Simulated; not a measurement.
This script for an atomisation energy of AlGeH4NO, SMILES [NH2][GeH]1[O][AlH]1 with the DFT code, driven from Python holds a mistake.

The script, `tae_algeh4no.py`:
```python
"""Atomisation energy of AlGeH4NO at the given geometry."""

from collections import Counter

import dft as az


def total_energy(molecule, charge=0, unpaired=0):
    calc = molecule.calculation().basis(gaussian="def2-SVPD").functional("CAM-B3LYP")
    if charge:
        calc = calc.charge(charge)
    if unpaired:
        calc = calc.spin("collinear", total=unpaired)
    return calc.run(threads=1, pin="off").report()["free_energy_ev"]

GEOMETRY = """
N    -1.01290    1.15710    0.49300
Ge    0.37870    0.05570    0.77140
O     1.33410   -0.04690   -0.75150
Al    0.69690   -1.70040   -0.85650
H    -0.67110    2.06590    0.03790
H    -1.66100    0.76890   -0.24810
H     1.34290    0.45260    1.94960
H    -0.31540   -2.81010   -1.45160
"""

system = az.Crystal.molecule()
for line in GEOMETRY.strip().splitlines():
    symbol, *xyz = line.split()
    system = system.atom(symbol, [float(v) for v in xyz])

# Hund ground states
unpaired = {"N": 3, "Ge": 2, "O": 2, "Al": 1, "H": 1}
counts = Counter(site.symbol for site in system.cartesian_sites)
atom_energy = {s: total_energy(az.Crystal.molecule().atom(s, (0, 0, 0)), 0, unpaired[s]) for s in counts}
whole = total_energy(system, 0, 0)
for s, e in atom_energy.items():
    print(f"{s:2s} x{counts[s]}  {e:14.5f} eV")
print(f"AlGeH4NO: {whole:.5f} eV")
split = sum(counts[s] * e for s, e in atom_energy.items()) - whole
print(f"atomisation energy (no zero-point term): {split:.3f} eV, {split / sum(counts.values()):.3f} eV an atom")
```

Output of `python tae_algeh4no.py`:
```text
Traceback (most recent call last):
  File "tae_algeh4no.py", line 35, in <module>
    atom_energy = {s: total_energy(az.Crystal.molecule().atom(s, (0, 0, 0)), 0, unpaired[s]) for s in counts}
                      ~~~~~~~~~~~~^^^^^^^^^^^^^^^^^^^^^^^^^^^^^^^^^^^^^^^^^^^^^^^^^^^^^^^^^^
  File "tae_algeh4no.py", line 14, in total_energy
    return calc.run(threads=1, pin="off").report()["free_energy_ev"]
           ~~~~~~~~~~~~~~~~~~~~~~~~~~~~~~~~~~~~~^^
TypeError: 'dict' object is not callable
```

Why does it end like this?

The fault: report is a dict, not a method. The change:

```diff
--- before
+++ after
@@ -13,3 +13,3 @@
         calc = calc.spin("collinear", total=unpaired)
-    return calc.run(threads=1, pin="off").report()["free_energy_ev"]
+    return calc.run(threads=1, pin="off").report["free_energy_ev"]
```

After the fix:

```console
$ python tae_algeh4no.py
N  x1     -1483.49618 eV
Ge x1    -56511.99069 eV
O  x1     -2040.47849 eV
Al x1     -6592.84521 eV
H  x4       -13.54842 eV
AlGeH4NO: -66707.43781 eV
atomisation energy (no zero-point term): 24.434 eV, 3.054 eV an atom
```

Notes:
- Total energies depend on the basis set; only differences at equal settings carry meaning.
- The geometry is a force-field or estimated start, not a minimum of this method, and the basis set is short of its limit. All parts are taken at fixed geometry, without zero-point energy.
- Finished in 11 s on 1 thread of Arm Neoverse V1, with other jobs on the host, peak memory 0.4 GiB.
